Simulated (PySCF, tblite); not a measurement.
**C₅H₁₃BO₂: geometry, infrared bands and NMR shifts**

Aim: predict the infrared bands and NMR shifts of C₅H₁₃BO₂ (`CCCOCB(C)O`).

The runs use tblite 0.8.0 and PySCF 2.14.0, with density-fitted response routines of our own; the level of theory stands in each step. All values are computed, except where a source is named. Atoms count from 0, in the outputs and in this text.

### 1 Starting geometry

21 atoms, charge 0, multiplicity 1; geometry from: force field or distance geometry start.

Bonds of the start (Å): C0–C1 1.54, C1–C2 1.47, C2–O3 1.38, O3–C4 1.40, C4–B5 1.63, B5–C6 1.58, B5–O7 1.46, C0–H8 1.13, C0–H9 1.08, C0–H10 1.08, C1–H11 1.09, C1–H12 1.15, C2–H13 1.12, C2–H14 1.14, C4–H15 1.11, C4–H16 1.10, C6–H17 1.11, C6–H18 1.12, C6–H19 1.13, O7–H20 0.99.

### 2 Relaxing the molecule with GFN2-xTB

The job: settings as JSON, then the geometry in Å.

```
{"job": {"kind": "relax", "xc": "GFN2-xTB", "basis": "xTB"}, "charge": 0, "multiplicity": 1}
C      3.282200    -0.187400     0.254100
C      1.777200    -0.431500     0.022600
C      1.182600     0.889300    -0.222600
O     -0.171200     0.782900    -0.478500
C     -0.833300     0.217400     0.613400
B     -2.392300     0.215000     0.149500
C     -2.953400    -1.177200    -0.338200
O     -2.830500     1.513100    -0.353900
H      3.320100     0.796200     0.801400
H      3.835200    -0.098400    -0.670100
H      3.617500    -0.938200     0.960400
H      1.582300    -1.226100    -0.693300
H      1.415800    -0.810200     1.047500
H      1.716300     1.429900    -1.041600
H      1.343200     1.513300     0.716600
H     -0.507300    -0.832800     0.766100
H     -0.808600     0.834700     1.529400
H     -2.740000    -1.397200    -1.400300
H     -2.492500    -1.966400     0.307300
H     -4.067200    -1.146200    -0.174900
H     -3.285000     2.036600     0.359400
```

On the command line:

```
> OMP_NUM_THREADS=1 python probes_run.py task.json out
```

The driver reads the jobs from task.json and runs them one after another.

What it wrote:

```text
step      E/eV     max force
  0    -725.42375    3.286
  1    -725.93712    1.822
  2    -726.14449    1.114
  3    -726.25301    1.176
  4    -726.40194    1.381
  5    -726.50627    1.500
  6    -726.63636    2.038
  7    -726.77345    1.404
  8    -726.90737    0.822
  9    -726.96836    0.735
 10    -727.03076    0.887
 11    -727.06729    0.600
 12    -727.09637    0.470
 13    -727.12437    0.337
 14    -727.14410    0.269
 15    -727.15527    0.201
 16    -727.16486    0.214
 17    -727.17285    0.226
 18    -727.18028    0.209
 19    -727.18598    0.176
 20    -727.19041    0.177
 21    -727.19425    0.171
 22    -727.19786    0.162
 23    -727.20056    0.119
 24    -727.20247    0.084
 25    -727.20428    0.117
 26    -727.20666    0.159
 27    -727.20930    0.137
 28    -727.21183    0.104
 29    -727.21439    0.124
 30    -727.21768    0.194
 31    -727.22183    0.203
 32    -727.22549    0.133
 33    -727.22773    0.088
 34    -727.22909    0.094
 35    -727.23027    0.121
 36    -727.23147    0.093
 37    -727.23241    0.072
 38    -727.23318    0.066
 39    -727.23409    0.106
 40    -727.23546    0.140
 41    -727.23724    0.126
 42    -727.23897    0.104
 43    -727.24027    0.098
 44    -727.24147    0.091
 45    -727.24309    0.124
 46    -727.24496    0.108
 47    -727.24632    0.069
 48    -727.24686    0.071
 49    -727.24737    0.047
 50    -727.24761    0.031
 51    -727.24790    0.030
 52    -727.24804    0.032
 53    -727.24820    0.029
 54    -727.24837    0.030
 55    -727.24859    0.028
 56    -727.24881    0.035
 57    -727.24909    0.039
 58    -727.24945    0.042
 59    -727.24990    0.046
 60    -727.25039    0.047
 61    -727.25083    0.050
 62    -727.25123    0.051
 63    -727.25163    0.046
 64    -727.25200    0.048
 65    -727.25230    0.036
 66    -727.25256    0.041
 67    -727.25288    0.048
 68    -727.25334    0.061
 69    -727.25396    0.072
 70    -727.25473    0.075
 71    -727.25572    0.092
 72    -727.25718    0.106
 73    -727.25937    0.104
 74    -727.26201    0.104
 75    -727.26417    0.116
 76    -727.24839    0.624
 77    -727.26625    0.099
 78    -727.26731    0.091
 79    -727.27083    0.129
 80    -727.27327    0.152
 81    -727.27683    0.140
 82    -727.27848    0.119
 83    -727.28062    0.127
 84    -727.28311    0.109
 85    -727.28574    0.148
 86    -727.28860    0.118
 87    -727.29125    0.102
 88    -727.29443    0.115
 89    -727.29721    0.151
 90    -727.30337    0.218
 91    -727.30963    0.259
 92    -727.31492    0.228
 93    -727.30362    0.840
 94    -727.32533    0.163
 95    -727.32948    0.132
 96    -727.33437    0.508
 97    -727.34209    0.118
 98    -727.34497    0.097
 99    -727.34762    0.406
100    -727.35288    0.129
101    -727.35585    0.114
102    -727.36518    0.223
103    -727.36952    0.279
104    -727.37745    0.249
105    -727.38566    0.268
106    -727.38822    0.306
107    -727.39544    0.253
108    -727.39800    0.155
109    -727.40143    0.127
110    -727.40688    0.240
111    -727.41011    0.223
112    -727.41479    0.126
113    -727.41683    0.111
114    -727.41797    0.103
115    -727.41918    0.064
116    -727.42021    0.085
117    -727.42087    0.066
118    -727.42130    0.041
119    -727.42160    0.034
120    -727.42184    0.038
121    -727.42210    0.045
122    -727.42231    0.040
123    -727.42250    0.039
124    -727.42279    0.031
125    -727.42305    0.032
126    -727.42340    0.043
127    -727.42374    0.042
128    -727.42413    0.043
129    -727.42457    0.045
130    -727.42507    0.046
131    -727.42562    0.050
132    -727.42620    0.055
133    -727.42670    0.058
134    -727.42721    0.068
135    -727.42769    0.062
136    -727.42839    0.047
137    -727.42882    0.045
138    -727.42939    0.055
139    -727.42976    0.046
140    -727.43011    0.041
141    -727.43048    0.052
142    -727.43086    0.054
143    -727.43118    0.042
144    -727.43144    0.043
145    -727.43172    0.038
146    -727.43212    0.040
147    -727.43267    0.041
148    -727.43331    0.055
149    -727.43370    0.077
150    -727.43422    0.041
151    -727.43452    0.030
152    -727.43491    0.047
153    -727.43506    0.041
154    -727.43525    0.029
155    -727.43537    0.024
156    -727.43546    0.021
157    -727.43554    0.026
158    -727.43562    0.019
159    -727.43571    0.023
160    -727.43578    0.021
161    -727.43585    0.022
162    -727.43593    0.021
163    -727.43604    0.022
164    -727.43618    0.026
165    -727.43636    0.025
166    -727.43652    0.024
167    -727.43668    0.027
168    -727.43685    0.031
169    -727.43704    0.035
170    -727.43724    0.036
171    -727.43745    0.037
172    -727.43763    0.037
173    -727.43784    0.035
174    -727.43807    0.037
175    -727.43826    0.022
176    -727.43837    0.017
177    -727.43844    0.018
178    -727.43849    0.019
179    -727.43854    0.019
180    -727.43859    0.021
181    -727.43865    0.022
182    -727.43872    0.022
183    -727.43879    0.018
184    -727.43886    0.021
185    -727.43890    0.017
186    -727.43894    0.012
187    -727.43898    0.015
188    -727.43904    0.017
189    -727.43910    0.021
190    -727.43914    0.017
191    -727.43918    0.016
192    -727.43921    0.015
193    -727.43925    0.014
194    -727.43929    0.013
195    -727.43932    0.011
196    -727.43935    0.010
197    -727.43937    0.011
198    -727.43940    0.012
199    -727.43943    0.012
200    -727.43945    0.016
201    -727.43947    0.014
202    -727.43949    0.009
```

The steps of the relaxation: (not every step is listed)

```
step  energy from step 0 (eV)  largest force (eV/Å)
   0                   0.0000                3.2863
   1                  -0.5134                1.8217
   2                  -0.7207                1.1145
   3                  -0.8293                1.1756
   4                  -0.9782                1.3812
   5                  -1.0825                1.5002
   6                  -1.2126                2.0381
   7                  -1.3497                1.4042
   8                  -1.4836                0.8223
  26                  -1.7829                0.1590
  44                  -1.8177                0.0907
  62                  -1.8275                0.0511
  80                  -1.8495                0.1525
  98                  -1.9212                0.0975
 116                  -1.9965                0.0853
 134                  -2.0035                0.0680
 152                  -2.0112                0.0469
 170                  -2.0135                0.0360
 188                  -2.0153                0.0173
 197                  -2.0156                0.0106
 198                  -2.0156                0.0117
 199                  -2.0157                0.0119
 200                  -2.0157                0.0156
 201                  -2.0157                0.0139
 202                  -2.0157                0.0091
```

Close pairs (by a distance rule), those that changed most:

```
  bond  before (Å)  after (Å)  change (Å)
 B5–O7       1.460      1.329      -0.130
 C1–C2       1.469      1.531      +0.062
C1–H12       1.151      1.092      -0.059
C6–H19       1.126      1.086      -0.040
 C0–H8       1.126      1.088      -0.038
C2–H14       1.139      1.101      -0.038
O7–H20       0.995      0.962      -0.033
 O3–C4       1.397      1.428      +0.031
```

The next job starts from the end point, and lists it.

### 3 Infrared spectrum with GFN2-xTB

The job: settings as JSON, then the geometry in Å.

```
{"job": {"kind": "ir", "xc": "GFN2-xTB", "basis": "xTB"}, "charge": 0, "multiplicity": 1}
C      3.532305     0.078852     0.297945
C      2.103834    -0.189605    -0.155356
C      1.166945     0.946589     0.265045
O     -0.136452     0.841802    -0.256155
C     -0.959120    -0.153035     0.353199
B     -2.445551    -0.028923    -0.260670
C     -3.623129    -0.960771     0.248829
O     -2.676247     0.880036    -1.202783
H      3.576692     0.183509     1.380009
H      3.910215     0.995286    -0.149769
H      4.183412    -0.741051     0.004801
H      2.068800    -0.284906    -1.242510
H      1.757406    -1.130360     0.276955
H      1.550446     1.896215    -0.122151
H      1.130743     1.008600     1.364087
H     -0.541333    -1.153281     0.172755
H     -0.955824    -0.009130     1.444444
H     -3.320712    -2.002526     0.313784
H     -3.935392    -0.664647     1.248131
H     -4.494461    -0.898499    -0.395900
H     -1.901495     1.402787    -1.430458
```

What it wrote:

```text
mode    cm-1     km/mol
  1      31.0      0.08
  2      43.2      0.41
  3      57.2      0.24
  4      68.9      0.66
  5     107.8      4.36
  6     156.5      3.02
  7     223.8      0.17
  8     254.3      0.98
  9     280.1      4.30
 10     344.0      1.04
 11     363.5      1.31
 12     420.6     16.93
 13     530.5      5.05
 14     679.0    101.86
 15     754.0      3.11
 16     788.8     10.99
 17     799.5     60.82
 18     862.6     15.68
 19     899.7     52.05
 20     903.6     37.63
 21     919.1      5.22
 22     953.5     98.80
 23     999.3      1.54
 24    1086.8     40.69
 25    1100.3     96.31
 26    1113.4      0.71
 27    1154.8    154.28
 28    1170.9    162.41
 29    1191.6     20.78
 30    1245.7     10.90
 31    1270.3     17.90
 32    1302.9      2.94
 33    1310.7     29.82
 34    1346.7    258.16
 35    1363.6     14.81
 36    1386.2     37.30
 37    1415.4      0.96
 38    1466.9      0.32
 39    1471.4      8.48
 40    1491.3      0.71
 41    1491.4      2.80
 42    1493.5      0.72
 43    1502.8      3.20
 44    1505.4      2.46
 45    2847.8     73.00
 46    2854.0     62.84
 47    2887.8     43.97
 48    2944.6     33.75
 49    2978.6     45.68
 50    2990.6     30.54
 51    3025.6     29.36
 52    3031.3     55.01
 53    3035.2     48.31
 54    3041.0     30.06
 55    3043.8     28.95
 56    3059.4     26.48
 57    3535.8     45.20
```

Which atoms move in the most intense modes:

```
cm⁻¹  km/mol                         atoms
 679   101.9  H20 51 %, H15 11 %, H16 11 %
 954    98.8             H20 46 %, B5 12 %
1100    96.3     O3 31 %, C2 27 %, C1 11 %
1155   154.3             B5 30 %, H20 15 %
1171   162.4              B5 19 %, C2 13 %
1347   258.2              B5 61 %, O7 21 %
2848    73.0            H16 65 %, H15 26 %
2854    62.8                      H14 93 %
```

### 4 Shielding tensors: PBE0/pcSseg-1

The job, as its differences from that of step 3:

```diff
@@ -1,2 +1,2 @@
-{"job": {"kind": "ir", "xc": "GFN2-xTB", "basis": "xTB"}, "charge": 0, "multiplicity": 1}
+{"job": {"kind": "nmr", "xc": "PBE0", "basis": "pcSseg-1"}, "charge": 0, "multiplicity": 1}
 C      3.532305     0.078852     0.297945
```

Method: GIAO PBE0/pcSseg-1 NMR shielding, non-relativistic, gas phase.

What it wrote:

```text
coarse grid: 16752 points
cycle   1  E = -373.0257830760  dE =  7.597e-01  |g| = 8.353e-01  |ddm| = 3.777e+00
cycle   2  E = -372.9015953865  dE =  1.242e-01  |g| = 1.183e+00  |ddm| = 1.553e+00
cycle   3  E = -373.1611647988  dE = -2.596e-01  |g| = 1.349e-01  |ddm| = 9.906e-01
cycle   4  E = -373.1648111165  dE = -3.646e-03  |g| = 3.719e-02  |ddm| = 1.125e-01
cycle   5  E = -373.1651297379  dE = -3.186e-04  |g| = 6.047e-03  |ddm| = 2.848e-02
cycle   6  E = -373.1651363267  dE = -6.589e-06  |g| = 2.510e-03  |ddm| = 5.667e-03
final grid: 159504 points
cycle   7  E = -373.2322091673  dE = -4.899e-05  |g| = 1.366e-02  |ddm| = 2.849e-02
cycle   8  E = -373.2321710491  dE =  3.812e-05  |g| = 1.988e-02  |ddm| = 2.078e-02
cycle   9  E = -373.2322468309  dE = -7.578e-05  |g| = 1.672e-03  |ddm| = 1.275e-02
cycle  10  E = -373.2322474255  dE = -5.946e-07  |g| = 1.758e-04  |ddm| = 1.484e-03
cycle  11  E = -373.2322474317  dE = -6.141e-09  |g| = 5.894e-05  |ddm| = 1.885e-04
cycle  12  E = -373.2322474324  dE = -7.558e-10  |g| = 2.003e-05  |ddm| = 6.454e-05
converged SCF energy = -373.2322474324

GIAO shielding tensors (ppm)
atom      isotropic    diamagn.    paramagn.     s11        s22        s33       span
  0 C      175.624     244.995     -69.371    167.846    170.479    188.547     20.700
  1 C      162.938     251.022     -88.084    144.517    169.107    175.190     30.673
  2 C      107.607     245.529    -137.922     72.721     89.613    160.487     87.766
  3 O      309.751     402.116     -92.364    280.409    306.020    342.824     62.415
  4 C      119.274     256.731    -137.457     81.984    103.823    172.015     90.031
  5 B       51.194     192.690    -141.495     12.004     40.328    101.251     89.247
  6 C      184.260     252.215     -67.955    170.352    184.210    198.218     27.866
  7 O      152.455     386.287    -233.832    -13.508    140.400    330.472    343.981
  8 H       31.094      28.638       2.456     26.582     29.283     37.416     10.834
  9 H       30.970      28.053       2.917     26.514     29.007     37.389     10.875
 10 H       30.487      26.935       3.551     25.916     27.776     37.767     11.851
 11 H       30.479      33.285      -2.805     25.731     30.321     35.387      9.656
 12 H       29.745      34.246      -4.501     24.231     30.928     34.076      9.844
 13 H       27.862      32.316      -4.454     22.516     28.776     32.294      9.778
 14 H       28.498      33.206      -4.708     23.964     29.579     31.952      7.988
 15 H       28.069      36.281      -8.212     23.050     27.766     33.390     10.339
 16 H       28.855      34.991      -6.136     25.456     27.235     33.875      8.419
 17 H       31.464      31.136       0.328     27.363     30.252     36.779      9.416
 18 H       31.447      29.258       2.189     27.633     29.236     37.474      9.841
 19 H       31.212      27.463       3.749     26.964     28.916     37.757     10.793
 20 H       24.439      34.774     -10.336     17.424     25.508     30.384     12.960
```

Run time: 62 s. Hardware: 1 thread of Arm Neoverse N1, shared host; peak memory 0.92 GiB.

The references, computed at this level on geometries of the same kind, shield at (ppm): ¹H TMS 31.72, ¹³C TMS 186.9, ¹⁷O H2O 336.1, ¹¹B BF3·OEt2 100.1. Their shielding less the atom's gives the shift. The references are single molecules in the gas phase, so shifts against H2O, NH3, PH3, H3PO4 or CFCl3 are not on the usual liquid scales and can be off by tens of ppm. Atoms listed in one row are averaged.

```
        atoms                               environment  σ (ppm)  δ (ppm)  δ scaled to CDCl3
           C2                       sp3 CH2 bonded to O    107.6     79.3               75.5
           C4                 sp3 CH2 bonded to B and O    119.3     67.7               64.1
           C1                                   sp3 CH2    162.9     24.0               21.5
           C0                             methyl carbon    175.6     11.3                9.1
           C6                 methyl carbon bonded to B    184.3      2.7                0.7
          H20         hydrogen on an oxygen bonded to B    24.44     7.28                  –
     H13, H14        hydrogen on an sp3 CH2 bonded to O    28.18     3.54               3.44
     H15, H16  hydrogen on an sp3 CH2 bonded to B and O    28.46     3.26               3.17
     H11, H12                    hydrogen on an sp3 CH2    30.11     1.60               1.62
  H8, H9, H10               hydrogen on a methyl carbon    30.85     0.87               0.92
H17, H18, H19   hydrogen on a methyl carbon bonded to B    31.37     0.34               0.43
           O7                     oxygen bonded to B, H    152.5    183.6                  –
           O3                              ether oxygen    309.8     26.3                  –
           B5                    boron bonded to 2 C, O     51.2     48.9                  –
```

The scaled column applies a straight-line fit of computed shieldings to shifts measured in CDCl3 (root-mean-square error 0.16 ppm for H, 1.9 ppm for C).

The run also stored atomic charges by several schemes (e):

```
atoms  Mulliken    IAO  Hirshfeld  ESP fit
   C0     -0.28  -0.42      -0.11    -0.46
   C1     -0.31  -0.27      -0.08     0.18
   C2      0.08  -0.04       0.00     0.16
   O3     -0.56  -0.41      -0.14    -0.44
   C4     -0.16  -0.22      -0.08    -0.30
   B5      0.47   0.43       0.22     0.77
   C6     -0.52  -0.59      -0.20    -0.74
   O7     -0.36  -0.50      -0.24    -0.69
```

Mayer bond orders: C0–C1 1.06, C1–C2 1.03, C2–O3 0.92, O3–C4 0.87, C4–B5 0.94, B5–C6 1.02, B5–O7 1.38.

### 5 Outcome

| quantity | value |
| --- | --- |
| strongest single infrared mode (GFN2-xTB) | 1347 cm⁻¹, 258 km/mol |
| zero-point energy (GFN2-xTB) | 112.4 kcal/mol |
| ¹³C shifts against TMS (PBE0/pcSseg-1) | 79.3, 67.7, 24.0, 11.3, 2.7 ppm |
| ¹H shifts against TMS (PBE0/pcSseg-1, means over atoms taken as alike) | 7.28, 3.54, 3.26, 1.60, 0.87, 0.34 ppm |
| ¹⁷O shifts against H2O (PBE0/pcSseg-1) | 183.6, 26.3 ppm |
| ¹¹B shifts against BF3·OEt2 (PBE0/pcSseg-1) | 48.9 ppm |

In words: Over 202 steps the energy fell by 2.016 eV; of the close pairs, B5–O7 changed most, 1.460 to 1.329 Å. No mode is imaginary among the 57: a minimum at this level. The strongest single mode, at 1347 cm⁻¹, moves mainly B5. Unscaled tight-binding wavenumbers are off by several per cent, some by more. Its intensities can rank the bands wrongly. C2 (sp3 CH2 bonded to O) lies farthest downfield among carbon, at 79.3 ppm; deshielded by the electronegative neighbour. At PBE0/pcSseg-1: The largest span, 344 ppm, is at O7, where the paramagnetic term is -234 ppm.
